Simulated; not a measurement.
# GaGeH4 (doublet): from a generated start to a stationary point

Computed with an electronic-structure code, Gaussian basis. Level: UKS PBE0/def2-TZVP.

## (1) Where the work starts

6 atoms, charge 0, spin multiplicity 2.

Atoms are counted from 1 here; the program's logs count them from 0.

Bond lengths: Ge1–Ga2 2.471 Å, Ge1–H3 1.595 Å, Ge1–H4 1.595 Å, Ga2–H5 1.651 Å, Ga2–H6 1.651 Å. Angles: Ga2–Ge1–H3 89.0°, Ga2–Ge1–H4 89.0°, H3–Ge1–H4 88.5°, Ge1–Ga2–H5 125.5°, Ge1–Ga2–H6 125.5°, H5–Ga2–H6 109.0°.

Geometry (Å):

| atom | x (Å) | y (Å) | z (Å) |
| --- | --- | --- | --- |
| Ge1 | -1.1760 | 0.0286 | -0.3408 |
| Ga2 | 1.2056 | -0.0257 | 0.3167 |
| H3 | -1.4625 | 1.0089 | 0.8844 |
| H4 | -1.4444 | -1.2032 | 0.6363 |
| H5 | 2.1210 | 1.2895 | 0.7152 |
| H6 | 2.1428 | -1.3814 | 0.4157 |

The start was built by rule and, where that kept it together, relaxed with GFN2-xTB. Sticks and bond lists go by distance. No spin-orbit coupling is included. 

## (2) The run

Input file in.yaml:

```yaml
crystal:
  periodic: [false, false, false]
  atoms:
    - {symbol: Ge, position_ang: [-1.176010, 0.028597, -0.340806]}
    - {symbol: Ga, position_ang: [1.205594, -0.025656, 0.316733]}
    - {symbol: H, position_ang: [-1.462480, 1.008945, 0.884352]}
    - {symbol: H, position_ang: [-1.444395, -1.203209, 0.636323]}
    - {symbol: H, position_ang: [2.120994, 1.289471, 0.715178]}
    - {symbol: H, position_ang: [2.142829, -1.381410, 0.415716]}
basis:
  gaussian: {orbitals: def2-TZVP}
magnetization: {spin_polarized: true, initial_magnetization: 1}
hamiltonian: {xc: pbe0}
relax: {f_tol: 0.004, max_steps: 80}
```

On the command line:

```console
dft run in.yaml --threads 1 --pin off --events-out ev --progress --plain --max-ram 2176MiB
```

**Question.** How long does this run take on 1 thread of AMD EPYC 7R43, shared host, and how much memory does it need?

About 2.1 min, with a peak of 0.35 GiB.
